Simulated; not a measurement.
**Cl on a two-dimensional sheet of GaAs of the honeycomb type: a probe moved over the surface at fixed height**

A grid of calculations on Cl on a two-dimensional sheet of GaAs of the honeycomb type (2 atoms of substrate and one adsorbate in a 1 × 1 cell), to see where the energy is lowest and how it rises around there.

Computed with an electronic-structure code (DFT PBE+D3(BJ), scalar-relativistic, plane waves, PAW, unless a step's input says otherwise).

6 further runs of the same task are left out: 6 set aside as unsound or not needed.

## Step 1: Starting point

Symmetry: P3m1, No. 156, trigonal system. Conventional cell: a = 4.024 Å, b = 4.024 Å, c = 17.688 Å, α = 90.00°, β = 90.00°, γ = 120.00°. Around Ga (site symmetry 3m) lie 3 As at 2.40 Å and 1 Cl at 2.50 Å. Around As (site symmetry 3m) lie 3 Ga at 2.40 Å. Around Cl (site symmetry 3m) lie 1 Ga at 2.50 Å.

As a file:

```xyz
3
Lattice="4.0242 0.0000 0.0000 -2.0121 3.4850 0.0000 0.0000 0.0000 17.6876" Properties=species:S:1:pos:R:3 pbc="T T T"
Ga    0.0000    2.3233    4.5876
As    2.0121    1.1617    4.0000
Cl    0.0000    2.3233    7.0876
```

This is the geometry at the first point of the grid.

## Step 2: Plan of the scan

Atoms count from 1 in the order of the input.

Cl is moved over the surface cell at a fixed height above a rigid substrate; the origin of the map has the adsorbate above Ga1; the height is held at 2.50 Å.

First coordinate, position of Cl3 along the first surface vector, from above Ga1: 9 values from 0.000 to 0.889, periodic. Second coordinate, position of Cl3 along the second surface vector, from above Ga1: 9 values from 0.000 to 0.889, periodic.

Nothing else is relaxed. Points are written as (first, second).

The two vectors of the plane (Å): (4.024, 0.000, 0.000); (-2.012, 3.485, 0.000).

Below, 8 of the grid's runs; all are launched alike.

## Step 3: The run at (2/9, 4/9) of the map's two axes

A dipole layer in the vacuum cancels the field that periodic copies would set up if the slab's two faces differ.

Input file input.yaml:

```yaml
crystal:
  lattice:
    - [4.0241507618, 0.0, 0.0]
    - [-2.0120753809, 3.4850167884, 0.0]
    - [0.0, 0.0, 17.6876031795]
  atoms:
    - { symbol: Ga, position: [0.3333333333, 0.6666666667, 0.259368278] }
    - { symbol: As, position: [0.6666666667, 0.3333333333, 0.2261470907] }
    - { symbol: Cl, position: [0.5555555556, 1.1111111111, 0.4007102097], spin: 1.0 }
basis:
  ecutwfc: 420
kpoints:
  mp_grid: { grid: [9, 9, 1] }
hamiltonian:
  xc: pbe
  pseudopotentials: { kind: paw, paw: { folder: soft_1 } }
  dispersion: d3bj
scf:
  occupations: { method: gaussian, width: 0.05 }
output:
  forces: true
  eigenvalues: true
  populations: true
magnetization:
  spin_polarized: true
efield:
  axis: 3
  dipole_correction: true
  ramp_width: 0.04
```

Command:

```sh
$ dft run input.yaml --threads 1 --pin off --max-ram 3072MiB --backend cpu --events-out ev --progress --plain --runs-dir out
```

The log of the run, shortened:

```text
Warning: RAYON_NUM_THREADS=1 ignored (pool sized by the plan → 1); use --threads N
[...]
Pseudopotentials: kind: paw
Pseudopotential: Ga, paw, valence charge 13, recommended cutoff 420 eV (normal), <dir>
Pseudopotential: As, paw, valence charge 15, recommended cutoff 420 eV (normal), <dir>
Pseudopotential: Cl, paw, valence charge 7, recommended cutoff 420 eV (normal), <dir>
Functional definition: PBE
[...]
Crystal: 3 atoms, lattice volume = 248.055 Å³
Basis set: ecut = 420 eV, 4895 PW (Γ), exchange–correlation on 54×54×240 points (8 copies of the dense FFT grid, shifted against one another)
Bands: 22, of which v1, the nominal top of the filled ones, is band 18 counted from 1 (17 counted from 0)
Symmetry: 2 space group operations
k-points: 25 of 81 (time reversal used)
[...]
Starting moments: Σ|m| = 1 μB on 1 of 3 sites
[...]
SCF iter   1: F=—  HF=-9719.417115 eV  |F-HF|=—  |Δ(HF+E_count)|=         —  Δρ=1.82e-2 (↑8.64e-3 ↓1.82e-2)  dr2=4.05e0  dr2_m=2.04e-1  M=0.180 μB ∫|m|=0.239 μB  β_m=0.30  ethr=3.10e-3  p=0.000 e·Å  D=5.74e-6 V/Å  ΔV_dip=-0.00 eV  dr2_dipole=1.05e0  V_vac-E_F(+/−)=6.61/6.61 eV  ⟨swp⟩=7.1  [...]
spin=Collinear: Resta preconditioning applied to the charge; magnetization (m = ρ↑ − ρ↓) channel mixes plain (no charge-response kernel on spin).
[...]
spin=Collinear: LDOS preconditioning applied to the charge; magnetization (m = ρ↑ − ρ↓) channel mixes plain (no charge-response kernel on spin).
[...]
density mixer auto → msr1: a metal under ldos (density of states about μ 0.90 of a free-electron gas's, 40 screened modes)
[...]
SCF iter  19: F=-9718.846766 eV  HF=-9718.846766 eV  |F-HF|=2.46e-10  |Δ(HF+E_count)|=   1.64e-9  Δρ=3.47e-7 (↑2.43e-7 ↓3.47e-7)  dr2=6.46e-10  dr2_m=8.46e-11  M=0.998 μB ∫|m|=1.043 μB  ethr=8.72e-11  p=-0.212 e·Å  D=-1.55e-1 V/Å  ΔV_dip=2.74 eV  dr2_dipole=1.17e-11  [...]
SCF converged after 19 iterations
Magnetization: 0.9977 μB (17.9989 up, 17.0011 down)
Absolute magnetization: 1.0431 μB (∫|ρ↑−ρ↓|, with the PAW one-centre terms)
Spin contamination: 0.0036 ħ² per cell (⟨S²⟩ above its minimum at these occupations)
Per-site moments (μB) at R_I (Å): [(0.01852446427370828, 0.9885558221364438), (0.19219522878308326, 0.9885558221364438), (0.44854713069923374, 1.2131343713024478)]
Free energy (F): -9718.846766 eV
[...]
E sigma→0 (E₀):  -9718.846670 eV
Entropy (-TS):   -0.000191 eV (-0.064 meV/atom)
Fermi energy:    -3.004367 eV
Dipole field:    D = -0.154862 V/Å  (p = -0.212291 e·Å, saw-weighted, corrected)
Work function:   Φ+ = 7.6071 eV   Φ− = 4.8679 eV
Levels:          The Fermi level and band energies are counted from a zero that moves with the ramp; work functions are not
[...]
--- Forces (eV/Å), atoms counted from 1 ---
  atom   1  Ga     0.00000000     0.29179421     1.40673921
  atom   2  As     0.00000000     0.14805990     0.02385186
  atom   3  Cl     0.00000000    -0.43985099    -1.43061506
[...]
--- Band table (eV; the first three rows and the last of 50) ---
[... band rows left out ...]
[...]
--- Löwdin populations: 3 sites ---
  site symbol       q [e]    m [muB]
     0     Ga     12.7302     0.0016
     1     As     14.9978     0.4657
     2     Cl      7.1830     0.5235
  spilling = 0.002543 (of n_electrons = 35.000000)
```

It took 13 s on 1 thread of AMD EPYC 9R45 (Zen 5), shared host; peak memory 0.61 GiB.

From the log: gap on the mesh 0.13 eV (a mesh can miss band crossings, so it may be none); dipole along +c -0.212 e·Å per cell.

## Step 4: Grid point (2/9, 6/9) of the map's two axes

input.yaml, as its differences from that of step 3:

```diff
@@ -8,3 +8,3 @@
     - { symbol: As, position: [0.6666666667, 0.3333333333, 0.2261470907] }
-    - { symbol: Cl, position: [0.5555555556, 1.1111111111, 0.4007102097], spin: 1.0 }
+    - { symbol: Cl, position: [0.5555555556, 1.3333333333, 0.4007102097], spin: 1.0 }
 basis:
```

Command:

```sh
$ dft run input.yaml --threads 1 --pin off --max-ram 3072MiB --backend cpu --events-out ev --progress --plain --runs-dir out
```

The log of the run, shortened:

```text
Warning: RAYON_NUM_THREADS=1 ignored (pool sized by the plan → 1); use --threads N
[...]
[... 5 set-up lines as earlier in the session ...]
[...]
Crystal: 3 atoms, lattice volume = 248.055 Å³
Basis set: ecut = 420 eV, 4895 PW (Γ), exchange–correlation on 54×54×240 points (8 copies of the dense FFT grid, shifted against one another)
Bands: 22, of which v1, the nominal top of the filled ones, is band 18 counted from 1 (17 counted from 0)
Symmetry: 1 space group operations
k-points: 41 of 81 (time reversal used)
[...]
Starting moments: Σ|m| = 1 μB on 1 of 3 sites
[...]
Per-site moments (μB) at R_I (Å): [(0.022066482078328006, 0.9885558221319051), (0.16171237194593063, 0.9885558221319051), (0.4864840094483205, 1.286921775598799)]
Free energy (F): -9718.712025 eV
[...]
E sigma→0 (E₀):  -9718.711417 eV
Entropy (-TS):   -0.001217 eV (-0.406 meV/atom)
Fermi energy:    -2.948395 eV
Dipole field:    D = -0.158939 V/Å  (p = -0.217880 e·Å, saw-weighted, corrected)
Work function:   Φ+ = 7.5954 eV   Φ− = 4.7842 eV
Levels:          The Fermi level and band energies are counted from a zero that moves with the ramp; work functions are not
[...]
--- Forces (eV/Å), atoms counted from 1 ---
  atom   1  Ga     0.11291420    -0.06725155     1.11847333
  atom   2  As     0.09184862    -0.02065471     0.05346022
  atom   3  Cl    -0.20475791     0.08790328    -1.17196205
[...]
--- Band table (eV; the first three rows and the last of 82) ---
[... band rows left out ...]
[...]
--- Löwdin populations: 3 sites ---
  site symbol       q [e]    m [muB]
     0     Ga     12.7230     0.0118
     1     As     14.9954     0.3899
     2     Cl      7.1917     0.5511
  spilling = 0.002566 (of n_electrons = 35.000000)
```

Wall time 23 s (1 thread of AMD EPYC 9R45 (Zen 5), shared host); peak memory 0.71 GiB.

Read from this run: work function 7.60 eV (top face), 4.78 eV (bottom face); dipole along +c -0.218 e·Å per cell.

## Step 5: Grid point (8/9, 2/9) of the map's two axes

input.yaml, as its differences from that of step 4:

```diff
@@ -8,3 +8,3 @@
     - { symbol: As, position: [0.6666666667, 0.3333333333, 0.2261470907] }
-    - { symbol: Cl, position: [0.5555555556, 1.3333333333, 0.4007102097], spin: 1.0 }
+    - { symbol: Cl, position: [1.2222222222, 0.8888888889, 0.4007102097], spin: 1.0 }
 basis:
@@ -23,2 +23,6 @@
   populations: true
+  write_density: true
+  write_potential: true
+  elf: true
+  volumetric_format: npy
 magnetization:
```

Command:

```sh
$ dft run input.yaml --threads 1 --pin off --max-ram 3072MiB --backend cpu --events-out ev --progress --plain --runs-dir out
```

The log of the run, shortened:

```text
[...]
WARN: The output density's exchange-correlation potential varies sharply where the density is thin. Do not read a vacuum level from v_tot or v_xc, or from such a field of the output density. On a cell that repeats whose density bears no net charge and no dipole along the vacuum's axis use [...]
SCF converged after 18 iterations
Magnetization: 1.0000 μB (18.0000 up, 17.0000 down)
Absolute magnetization: 1.0524 μB (∫|ρ↑−ρ↓|, with the PAW one-centre terms)
Spin contamination: 0.0038 ħ² per cell (⟨S²⟩ above its minimum at these occupations)
Per-site moments (μB) at R_I (Å): [(0.005259445400240897, 0.9885558221319051), (0.22916228025036267, 0.9885558221319051), (0.3790757690142909, 1.1408786027515618)]
Free energy (F): -9718.941978 eV
[...]
E sigma→0 (E₀):  -9718.941803 eV
Entropy (-TS):   -0.000351 eV (-0.117 meV/atom)
Fermi energy:    -3.180497 eV
Dipole field:    D = -0.162703 V/Å  (p = -0.223040 e·Å, saw-weighted, corrected)
Work function:   Φ+ = 7.8550 eV   Φ− = 4.9771 eV
Levels:          The Fermi level and band energies are counted from a zero that moves with the ramp; work functions are not
[...]
--- Forces (eV/Å), atoms counted from 1 ---
  atom   1  Ga    -0.43159135     0.27816574     1.73517960
  atom   2  As    -0.03850353     0.00184064    -0.11463314
  atom   3  Cl     0.47009510    -0.28000610    -1.62057108
[...]
--- Band table (eV; the first three rows and the last of 82) ---
  k-point 0 ↑: bands = ["-38.2535", "-38.2365", "-38.2258", "-38.1745", "-38.1717", "-17.7865", "-17.7338", "-17.7180", "-17.6668", "-17.6494", "-16.3667", "-14.7287", "-6.5084", "-4.0979", "-3.9248", "-3.6468", "-3.5225", "-3.4077", "-2.2480", "1.1039", "1.6342", "1.6562"]
[...]
--- Löwdin populations: 3 sites ---
  site symbol       q [e]    m [muB]
     0     Ga     12.7504    -0.0295
     1     As     14.9834     0.5679
     2     Cl      7.1792     0.4591
  spilling = 0.002486 (of n_electrons = 35.000000)
```

It took 23 s on 1 thread of AMD EPYC 9R45 (Zen 5), shared host; peak memory 0.71 GiB.

From the log: work function 7.85 eV (top face), 4.98 eV (bottom face); gap on the mesh 0.12 eV, too small against the smearing to count; dipole along +c -0.223 e·Å per cell.

Site by site:

| atom | moment in the atom's sphere (μB) | Löwdin electrons |
| --- | --- | --- |
| Ga1 | 0.01 | 12.75 |
| As2 | 0.23 | 14.98 |
| Cl3 | 0.38 | 7.18 |

Density in a lattice plane of the grid's cell (edges 4.02 and 17.69 Å, at 0.333 of the third edge), which holds As.

Ten even steps from '0' (0.00 e/Å³) to '9' (11.21 e/Å³):
```
000000
000000
000000
000000
000000
000000
000000
000000
000000
000000
000000
000000
000000
000000
000090
000070
000000
000000
000000
000000
```
Columns run along the first of these edges and rows up along the second, over one cell in 6 and 20 even steps from the bottom left corner. Atoms in the plane (fractional): As at (0.67, 0.23).

ELF in the same plane.

Ten even steps from '0' (0.00) to '9' (0.83):
```
000000
000000
000000
000000
000000
000000
000000
000000
000000
000000
001200
002400
000000
323555
737727
626737
303998
000464
000010
000000
```
Columns run along the first of these edges and rows up along the second, over one cell in 6 and 20 even steps from the bottom left corner. Atoms in the plane (fractional): As at (0.67, 0.23).

Both are smooth fields of the valence electrons: close to the nuclei they are not physical.

Spin density (up less down) in a lattice plane of the grid's cell (edges 4.02 and 17.69 Å, at 0.333 of the third edge), which holds As.

Ten even steps from ' ' (0.00 e/Å³) to '@' (0.07 e/Å³):
```
            
            
            
            
            
            
            
            
            
            
            
            
            
..    --**==
      ++==++
      %%@@%%
..  ..++@@++
            
            
            
```
Columns run along the first of these edges and rows up along the second, over one cell in 6 and 20 even steps from the bottom left corner. Atoms in the plane (fractional): As at (0.67, 0.23).

Outside the cores ELF peaks at 0.90 beside Cl, off the lines to its neighbours, 0.8 Å from Cl; 0.83 beside As, off the lines to its neighbours, 1.4 Å from As; 0.79 on the As–Ga line, 1.1 Å from As.

## Step 6: The run at (4/9, 8/9) of the map's two axes

input.yaml, as its differences from that of step 5:

```diff
@@ -8,3 +8,3 @@
     - { symbol: As, position: [0.6666666667, 0.3333333333, 0.2261470907] }
-    - { symbol: Cl, position: [1.2222222222, 0.8888888889, 0.4007102097], spin: 1.0 }
+    - { symbol: Cl, position: [0.7777777778, 1.5555555556, 0.4007102097], spin: 1.0 }
 basis:
@@ -23,6 +23,2 @@
   populations: true
-  write_density: true
-  write_potential: true
-  elf: true
-  volumetric_format: npy
 magnetization:
```

Command:

```sh
$ dft run input.yaml --threads 1 --pin off --max-ram 3072MiB --backend cpu --events-out ev --progress --plain --runs-dir out
```

The log of the run, shortened:

```text
[...]
SCF converged after 20 iterations
Magnetization: 0.9864 μB (17.9932 up, 17.0068 down)
Absolute magnetization: 1.0301 μB (∫|ρ↑−ρ↓|, with the PAW one-centre terms)
Spin contamination: 0.0038 ħ² per cell (⟨S²⟩ above its minimum at these occupations)
Per-site moments (μB) at R_I (Å): [(0.018673389205723343, 0.9885558221364438), (0.1750064554698678, 0.9885558221364438), (0.49328338720120585, 1.313089510753003)]
Free energy (F): -9718.732359 eV
[...]
E sigma→0 (E₀):  -9718.732055 eV
Entropy (-TS):   -0.000607 eV (-0.202 meV/atom)
Fermi energy:    -3.041473 eV
Dipole field:    D = -0.157910 V/Å  (p = -0.216469 e·Å, saw-weighted, corrected)
Work function:   Φ+ = 7.6785 eV   Φ− = 4.8854 eV
Levels:          The Fermi level and band energies are counted from a zero that moves with the ramp; work functions are not
[...]
--- Forces (eV/Å), atoms counted from 1 ---
  atom   1  Ga     0.00000000     0.00408013     1.19086341
  atom   2  As     0.00000000    -0.07070932     0.04314921
  atom   3  Cl     0.00000000     0.06663439    -1.23402054
[...]
--- Band table (eV; the first three rows and the last of 50) ---
  k-point 0 ↑: bands = ["-38.2100", "-38.1986", "-38.1949", "-38.1596", "-38.1547", "-17.9017", "-17.8183", "-17.8146", "-17.7640", "-17.7618", "-16.3352", "-14.7063", "-6.4260", "-4.1236", "-3.9361", "-3.6538", "-3.3989", "-3.2814", "-2.2883", "1.1440", "1.6197", "1.6253"]
[...]
--- Löwdin populations: 3 sites ---
  site symbol       q [e]    m [muB]
     0     Ga     12.7284     0.0025
     1     As     14.9966     0.4231
     2     Cl      7.1869     0.5539
  spilling = 0.002516 (of n_electrons = 35.000000)
```

Run time: 14 s. Hardware: 1 thread of AMD EPYC 9R45 (Zen 5), shared host; peak memory 0.61 GiB.

This gives work function 7.68 eV (top face), 4.89 eV (bottom face); dipole along +c -0.216 e·Å per cell.

## Step 7: The run at (8/9, 4/9) of the map's two axes

input.yaml, as its differences from that of step 6:

```diff
@@ -8,3 +8,3 @@
     - { symbol: As, position: [0.6666666667, 0.3333333333, 0.2261470907] }
-    - { symbol: Cl, position: [0.7777777778, 1.5555555556, 0.4007102097], spin: 1.0 }
+    - { symbol: Cl, position: [1.2222222222, 1.1111111111, 0.4007102097], spin: 1.0 }
 basis:
```

Command:

```sh
$ dft run input.yaml --threads 1 --pin off --max-ram 3072MiB --backend cpu --events-out ev --progress --plain --runs-dir out
```

The log of the run, shortened:

```text
[...]
SCF converged after 23 iterations
an eigenvalue changed by more than its tolerance at an iteration that met the thresholds in force, so the SCF went on 2 times, its first undamped step at iteration 22: the last check found none over its tolerance
Magnetization: 1.0000 μB (18.0000 up, 17.0000 down)
Absolute magnetization: 1.0480 μB (∫|ρ↑−ρ↓|, with the PAW one-centre terms)
Spin contamination: 0.0044 ħ² per cell (⟨S²⟩ above its minimum at these occupations)
Per-site moments (μB) at R_I (Å): [(0.008719592261446373, 0.9885558221319051), (0.19025561685922576, 0.9885558221319051), (0.4987221928175883, 1.3333637286508613)]
Free energy (F): -9718.674467 eV
[...]
E sigma→0 (E₀):  -9718.674304 eV
Entropy (-TS):   -0.000326 eV (-0.109 meV/atom)
Fermi energy:    -3.158362 eV
Dipole field:    D = -0.164077 V/Å  (p = -0.224924 e·Å, saw-weighted, corrected)
Work function:   Φ+ = 7.8636 eV   Φ− = 4.9615 eV
Levels:          The Fermi level and band energies are counted from a zero that moves with the ramp; work functions are not
[...]
--- Forces (eV/Å), atoms counted from 1 ---
  atom   1  Ga    -0.15154259    -0.08749316     1.23047450
  atom   2  As    -0.03035798    -0.01752719     0.01643467
  atom   3  Cl     0.18190156     0.10502091    -1.24692857
[...]
--- Band table (eV; the first three rows and the last of 50) ---
  k-point 0 ↑: bands = ["-38.2482", "-38.2360", "-38.2273", "-38.1874", "-38.1826", "-17.9109", "-17.8290", "-17.8200", "-17.7747", "-17.7692", "-16.3498", "-14.7478", "-6.3654", "-4.1329", "-3.8605", "-3.7102", "-3.5204", "-3.4379", "-2.3485", "1.0656", "1.6201", "1.6579"]
[...]
--- Löwdin populations: 3 sites ---
  site symbol       q [e]    m [muB]
     0     Ga     12.7412    -0.0234
     1     As     14.9907     0.4660
     2     Cl      7.1842     0.5541
  spilling = 0.002400 (of n_electrons = 35.000000)
```

It took 15 s on 1 thread of AMD EPYC 9R45 (Zen 5), shared host; peak memory 0.6 GiB.

From the log: work function 7.86 eV (top face), 4.96 eV (bottom face); gap on the mesh 0.10 eV, too small against the smearing to count; dipole along +c -0.225 e·Å per cell.

## Step 8: The same system, input altered

input.yaml, as its differences from that of step 7:

```diff
@@ -14,3 +14,3 @@
 hamiltonian:
-  xc: pbe
+  xc: pbe96
   pseudopotentials: { kind: paw, paw: { folder: soft_1 } }
@@ -19,2 +19,3 @@
   occupations: { method: gaussian, width: 0.05 }
+  max_iter: 60
 output:
@@ -22,3 +23,2 @@
   eigenvalues: true
-  populations: true
 magnetization:
```

Command:

```sh
$ dft run input.yaml --threads 1 --pin off --max-ram 3072MiB --backend cpu --events-out ev --progress --plain --runs-dir out
```

The log of the run:

```text
Error: YAML parse error: error: line 15 column 7: hamiltonian.xc: unknown variant `pbe96`, expected one of `lda`, `lda-pw`, `pw92`, `pbe`, `pbesol`, `rpbe`, `revpbe`, `blyp`, `pbe0`, `revpbe0`, `b3lyp`, `b3lyp5`, `hse06`, `wpbeh`, `hiss`, `lc_wpbe`, `cam_b3lyp`, `hf`, `r2scan`, `r2scanh`, `r2scan0`, `r2scan50`
  --> <input>:15:7
   |
13 |   mp_grid: { grid: [9, 9, 1] }
14 | hamiltonian:
15 |   xc: pbe96
   |       ^ hamiltonian.xc: unknown variant `pbe96`, expected one of `lda`, `lda-pw`, `pw92`, `pbe`, `pbesol`, `rpbe`, `revpbe`, `blyp`, `pbe0`, `revpbe0`, `b3lyp`, `b3lyp5`, `hse06`, `wpbeh`, `hiss`, `lc_wpbe`, `cam_b3lyp`, `hf`, `r2scan`, `r2scanh`, `r2scan0`, `r2scan50`
16 |   pseudopotentials: { kind: paw, paw: { folder: soft_1 } }
17 |   dispersion: d3bj
   |
```

Run time: 0.02 s. Hardware: 1 thread of AMD EPYC 9R45 (Zen 5), shared host; peak memory 0.03 GiB.

## Step 9: Reading the log

The program refused the input before any cycle. It says: «line 15 column 7: hamiltonian.xc: unknown variant `pbe96`, expected one of `lda`, `lda-pw`, `pw92`, `pbe`, `pbesol`, `rpbe`, `revpbe`, `blyp`, ...»

In the input, hamiltonian.xc is pbe96. The method's name matches nothing in the program's list.

Remedy: set hamiltonian.xc to pbe. Any name on the list would pass the check; a listed functional of a like name need not be the same functional.

[end of part 1 of 2]
